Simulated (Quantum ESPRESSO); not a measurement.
Wanted: an ASE script for a Quantum ESPRESSO 7.5 run.

```yaml
Task: single point
Functional: RPBE
Potentials_or_basis: PseudoDojo 0.4.1 SR PBE standard
Cutoff: 1088 eV
Density_cutoff: 4354 eV
k_mesh: 6 × 6 × 6
Occupations: fermi-dirac, width 0.05 eV
Spin: no spin polarisation
Mixing_beta: 0.5
Most_SCF_iterations: 120
SCF_threshold: 8e-10 Ry
```

The structure of TaTe lies in POSCAR:

```
TaTe
1.0
    3.0405338800      1.7554530600      3.1209618300
   -3.0405338800      1.7554530600      3.1209618300
    0.0000000000     -3.5109061100      3.1209618300
Ta Te
2 2
Direct
    0.0914778500      0.0914778500      0.0914778500
    0.9085221500      0.9085221500      0.9085221500
    0.7094996800      0.7094996800      0.7094996800
    0.2905003200      0.2905003200      0.2905003200
```

The cell was built by a generator and needn't be a form met in nature.

One way to write it, as run:

run.py

```python
import numpy as np
from ase.calculators.espresso import Espresso, EspressoProfile
from ase.io import read

atoms = read('POSCAR')

input_data = {
    'control': {'calculation': 'scf', 'prefix': 'pwscf', 'outdir': './tmp', 'tprnfor': True, 'tstress': True, 'disk_io': 'nowf'},
    'system': {'ecutwfc': 80.0, 'nbnd': 39, 'input_dft': 'rpbe', 'occupations': 'smearing', 'smearing': 'fd', 'degauss': 0.00367493},
    'electrons': {'conv_thr': 8e-10, 'electron_maxstep': 120, 'mixing_beta': 0.5, 'mixing_mode': 'TF', 'diagonalization': 'rmm-davidson'},
}
pseudopotentials = {'Te': 'Te.upf', 'Ta': 'Ta.upf'}
profile = EspressoProfile(command='pw.x', pseudo_dir='pseudo')
dft = Espresso(profile=profile, input_data=input_data, pseudopotentials=pseudopotentials, kpts=(6, 6, 6), koffset=(0, 0, 0))
atoms.calc = dft

print(f'energy {atoms.get_potential_energy():.8f} eV')
print('forces (eV/A)')
print(np.round(atoms.get_forces(), 6))
print('stress (eV/A^3, Voigt)')
print(np.round(atoms.get_stress(), 8))
print(f'Fermi level {dft.get_fermi_level():.4f} eV')
```

Potentials or basis: PseudoDojo 0.4.1 SR PBE standard.

The run is started by

```bash
$ OMP_NUM_THREADS=1 python run.py
```

It gave:

- Pressure: 126.7 GPa
- Largest force: 43.235 eV/Å
- Band gap on the k mesh: none (metal or under the smearing width)

Caveat: the potentials were made for another functional, which shifts forces and pressure; the pressure on the cell as given is tens of GPa.

It took 83 s on 1 thread of AMD EPYC 9R45 (Zen 5), with other jobs on the host, peak memory 0.31 GiB.
